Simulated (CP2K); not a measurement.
**B2SiH3F (SMILES FB1B[SiH2]1): PM6**

Aim: the energy difference between two shapes of B2SiH3F at PM6, from 2 runs. 

Program for the calculation: CP2K 2026.2.

1 further run of the same task is left out (it didn't finish).

## Step 1: Starting point

The species is B2SiH3F (7 atoms), meant as a singlet with charge 0. SMILES: `FB1B[SiH2]1`. The shape comes from a force field and isn't a relaxed structure.

Bond lengths: F1–B2 1.470 Å, B2–B3 1.768 Å, B2–Si4 1.865 Å, B3–Si4 1.770 Å, B3–H5 1.215 Å, Si4–H6 1.495 Å, Si4–H7 1.482 Å. Some angles: F1–B2–B3 147.6°, F1–B2–Si4 154.2°, B3–B2–Si4 58.2°, B2–B3–Si4 63.6°, B2–Si4–B3 58.1°, B2–B3–H5 147.9°, Si4–B3–H5 148.5°, B2–Si4–H6 114.3°, B2–Si4–H7 113.2°, B3–Si4–H6 118.0°.

## Step 2: Energy and gradient at PM6

File gas.inp:

```
&GLOBAL
 PROJECT_NAME gas
 RUN_TYPE ENERGY_FORCE
 PRINT_LEVEL MEDIUM
&END GLOBAL

&FORCE_EVAL
 METHOD Quickstep
 &DFT
  &QS
   METHOD PM6
   EPS_DEFAULT 1.0E-10
   &SE
    &COULOMB
     CUTOFF [angstrom] 50
     RC_RANGE [angstrom] 0
    &END COULOMB
    &EXCHANGE
     CUTOFF [angstrom] 50
     RC_RANGE [angstrom] 0
    &END EXCHANGE
   &END SE
  &END QS
  &POISSON
   PERIODIC NONE
   POISSON_SOLVER ANALYTIC
  &END POISSON
  &SCF
   SCF_GUESS ATOMIC
   EPS_SCF 1.0E-07
   MAX_SCF 40
   &OT
    MINIMIZER DIIS
    PRECONDITIONER FULL_SINGLE_INVERSE
   &END OT
   &OUTER_SCF
    EPS_SCF 1.0E-07
    MAX_SCF 8
   &END OUTER_SCF
  &END SCF
  &PRINT
   &MOMENTS
    PERIODIC F
    REFERENCE COM
    MAX_MOMENT 1
   &END MOMENTS
   &MO_CUBES
    NLUMO 1
    NHOMO -1
    WRITE_CUBE F
   &END MO_CUBES
   &HIRSHFELD OFF
   &END HIRSHFELD
  &END PRINT
 &END DFT
 &SUBSYS
  &CELL
   ABC 13.4 14 12.6
   PERIODIC NONE
  &END CELL
  &COORD
   UNIT bohr
   F     -1.1478196    -4.3849205     1.8436168
   B     -0.3788901    -1.9313001     0.7910394
   B      2.1132807     0.0381725    -0.2439636
   Si    -0.9701854     1.3169501    -0.4418180
   H      4.3699917     0.3131276    -0.5606817
   H     -1.7616027     3.1822988     1.5255759
   H     -2.1091233     1.3371702    -3.0001292
  &END COORD
  &TOPOLOGY
   &CENTER_COORDINATES
   &END CENTER_COORDINATES
  &END TOPOLOGY
 &END SUBSYS
 &PRINT
  &FORCES ON
  &END FORCES
 &END PRINT
&END FORCE_EVAL
```

On the command line:

```console
$ OMP_NUM_THREADS=1 cp2k.psmp -i gas.inp -o gas.out
```

The program printed:

```text
CP2K| version string:                                       CP2K version 2026.2
[...]
 GLOBAL| Method name                                                        CP2K
[...]
 GLOBAL| Run type                                                   ENERGY_FORCE
[...]
                             - Atoms:                                          7
[...]
                             - Spherical basis functions:                     24
[...]
 Number of electrons:                                                         20
[...]
     1 OT DIIS     0.80E-01    0.0     0.39649966       -21.5307519783 -2.15E+01
[...]
     5 OT DIIS     0.80E-01    0.0     0.00000010       -25.3351318826 -1.64E-12
  *** SCF run converged in     5 steps ***
  Core-core repulsion energy [eV]:                            774.14281005020825
  Core Hamiltonian energy [eV]:                             -1110.58949972827895
  Two-electron integral energy [eV]:                         -705.91461807024109
  Electronic energy [eV]:                                   -1463.54680876339967
  Total energy [eV]:                                         -689.40399871319141
  Atomic reference energy [eV]:                               693.46656234862235
  Heat of formation [kcal/mol]:                                93.68495045762840
[...]
 SE_DIPOLE| Moment [Debye]         -0.18801606      -2.20068853       0.90333720
 SE_DIPOLE| Derivative [a.u.]       0.00000000       0.00000000       0.00000000
 *** WARNING in qs_scf_post_se.F:140 :: Printing of MO cube files not ***
 *** implemented for Semi-Empirical method.                           ***
 ENERGY| Total FORCE_EVAL ( QS ) energy [hartree]            -25.335131882574544
 FORCES| Atomic forces [hartree/bohr]
 FORCES|   Atom     x               y               z               |f|
 FORCES|      1  3.33906173E-02  7.92514253E-02 -3.49571615E-02   9.28317019E-02
 FORCES|      2 -1.48771021E-02 -1.04180259E-01  4.23826257E-02   1.13451053E-01
 FORCES|      3  9.79652553E-02 -4.37352283E-02  7.20557725E-03   1.07526191E-01
 FORCES|      4 -9.46011923E-02  6.66666643E-02 -1.14491900E-02   1.16296662E-01
 FORCES|      5 -1.45767821E-02 -7.25816113E-03  4.40598259E-03   1.68693853E-02
 FORCES|      6 -3.03910727E-03  3.95288430E-03 -4.74565891E-03   6.88351261E-03
 FORCES|      7 -4.26168888E-03  5.30267420E-03 -2.84217513E-03   7.37280850E-03
 FORCES| Sum    -1.38777878E-17 -1.94289029E-16  1.66533454E-16
 FORCES| Total atomic force                                       2.56269801E-16
[...]
```

It took 2.3 s on 1 thread of Intel Xeon Platinum 8488C (Sapphire Rapids), shared host; peak memory 0.19 GiB.

## Step 3: The distorted shape at the same level

File run.inp:

```
&GLOBAL
  PROJECT run
  RUN_TYPE ENERGY_FORCE
  PRINT_LEVEL MEDIUM
&END GLOBAL

&FORCE_EVAL
  METHOD Quickstep
  &DFT
    &QS
      METHOD PM6
      EPS_DEFAULT 1.0E-10
      &SE
        &COULOMB
          CUTOFF [angstrom] 50
          RC_RANGE [angstrom] 0
        &END COULOMB
        &EXCHANGE
          CUTOFF [angstrom] 50
          RC_RANGE [angstrom] 0
        &END EXCHANGE
      &END SE
    &END QS
    # isolated system
    &POISSON
      PERIODIC NONE
      POISSON_SOLVER ANALYTIC
    &END POISSON
    &SCF
      SCF_GUESS ATOMIC
      EPS_SCF 1.0E-07
      MAX_SCF 40
      &OT
        MINIMIZER DIIS
        PRECONDITIONER FULL_SINGLE_INVERSE
      &END OT
      &OUTER_SCF
        EPS_SCF 1.0E-07
        MAX_SCF 8
      &END OUTER_SCF
    &END SCF
    # extra output
    &PRINT
      &MOMENTS
        PERIODIC F
        REFERENCE COM
        MAX_MOMENT 1
      &END MOMENTS
      &MO_CUBES
        NLUMO 1
        NHOMO -1
        WRITE_CUBE F
      &END MO_CUBES
      &HIRSHFELD OFF
      &END HIRSHFELD
    &END PRINT
  &END DFT
  &SUBSYS
    # vacuum box
    &CELL
      ABC 13.4 14 12.5
      PERIODIC NONE
    &END CELL
    &COORD
      UNIT bohr
      F     -1.2062103    -4.1646181     1.8239183
      B     -0.3043120    -1.8744534     0.7465023
      B      1.9502011     0.0662519    -0.1007092
      Si    -1.0873919     1.1873282    -0.4098041
      H      4.2334325     0.4415005    -0.5585388
      H     -1.6660241     3.3989200     1.3915943
      H     -2.1276256     1.3819756    -2.9665771
    &END COORD
    &TOPOLOGY
      &CENTER_COORDINATES
      &END CENTER_COORDINATES
    &END TOPOLOGY
  &END SUBSYS
  &PRINT
    &FORCES ON
    &END FORCES
  &END PRINT
&END FORCE_EVAL
```

On the command line:

```console
$ OMP_NUM_THREADS=1 cp2k.psmp -i run.inp > run.out 2>&1
```

The program printed:

```text
CP2K| version string:                                       CP2K version 2026.2
[...]
 GLOBAL| Method name                                                        CP2K
[...]
 GLOBAL| Run type                                                   ENERGY_FORCE
[...]
                             - Atoms:                                          7
[...]
                             - Spherical basis functions:                     24
[...]
 Number of electrons:                                                         20
[...]
     1 OT DIIS     0.80E-01    0.0     0.39497649       -21.4768155789 -2.15E+01
[...]
    35 OT DIIS     0.80E-01    0.0     0.00000007       -25.3169629746 -1.02E-12
  *** SCF run converged in    35 steps ***
  Core-core repulsion energy [eV]:                            791.63426376380130
  Core Hamiltonian energy [eV]:                             -1109.78634842928545
  Two-electron integral energy [eV]:                         -741.51502583927231
  Electronic energy [eV]:                                   -1480.54386134892161
  Total energy [eV]:                                         -688.90959758512031
  Atomic reference energy [eV]:                               693.46656234862235
  Heat of formation [kcal/mol]:                               105.08611222296850
[...]
 SE_DIPOLE| Moment [Debye]         -0.09950392      -1.65372947       0.64845203
 SE_DIPOLE| Derivative [a.u.]       0.00000000       0.00000000       0.00000000
 *** WARNING in qs_scf_post_se.F:140 :: Printing of MO cube files not ***
 *** implemented for Semi-Empirical method.                           ***
 ENERGY| Total FORCE_EVAL ( QS ) energy [hartree]            -25.316962974639104
 FORCES| Atomic forces [hartree/bohr]
 FORCES|   Atom     x               y               z               |f|
 FORCES|      1  3.46482485E-02  5.76350229E-02 -2.60242379E-02   7.21079603E-02
 FORCES|      2 -3.76072925E-02 -1.48767312E-01  6.35242272E-02   1.66076335E-01
 FORCES|      3  1.71305318E-01 -1.73329870E-02 -1.82014566E-04   1.72180073E-01
 FORCES|      4 -1.31152440E-01  1.27475634E-01 -2.74768492E-02   1.84948579E-01
 FORCES|      5 -2.75246264E-02 -1.41069191E-02  6.54055352E-03   3.16131154E-02
 FORCES|      6 -3.45313719E-03 -1.01815151E-02 -7.58341655E-03   1.31565806E-02
 FORCES|      7 -6.21607050E-03  5.27807653E-03 -8.79826254E-03   1.19961264E-02
 FORCES| Sum     2.49800181E-16  2.22044605E-16 -2.22044605E-16
 FORCES| Total atomic force                                       4.01257702E-16
[...]
```

Run time: 2.4 s. Hardware: 1 thread of Intel Xeon Platinum 8488C (Sapphire Rapids), shared host; peak memory 0.19 GiB.

## Step 4: Results

At PM6:

| quantity | value |
| --- | --- |
| first shape: total energy | -25.33513 Eh |
| first shape: dipole moment | 2.39 D |
| first shape: heat of formation at this unrelaxed shape | 93.7 kcal/mol |
| first shape: largest force on an atom | 5.980 eV/Å |
| distorted shape: total energy | -25.31696 Eh |
| distorted shape: dipole moment | 1.78 D |
| distorted shape: heat of formation at this unrelaxed shape | 105.1 kcal/mol |
| distorted shape: largest force on an atom | 9.510 eV/Å |
| energy change with the atoms displaced | 0.494 eV |

What this shows: With the atoms displaced the energy rises by 0.49 eV (47.7 kJ/mol). The first shape isn't relaxed at this level, so the change isn't measured from a minimum. The largest force (first shape) is 5.98 eV/Å: the shape isn't a stationary point for this species at this level.
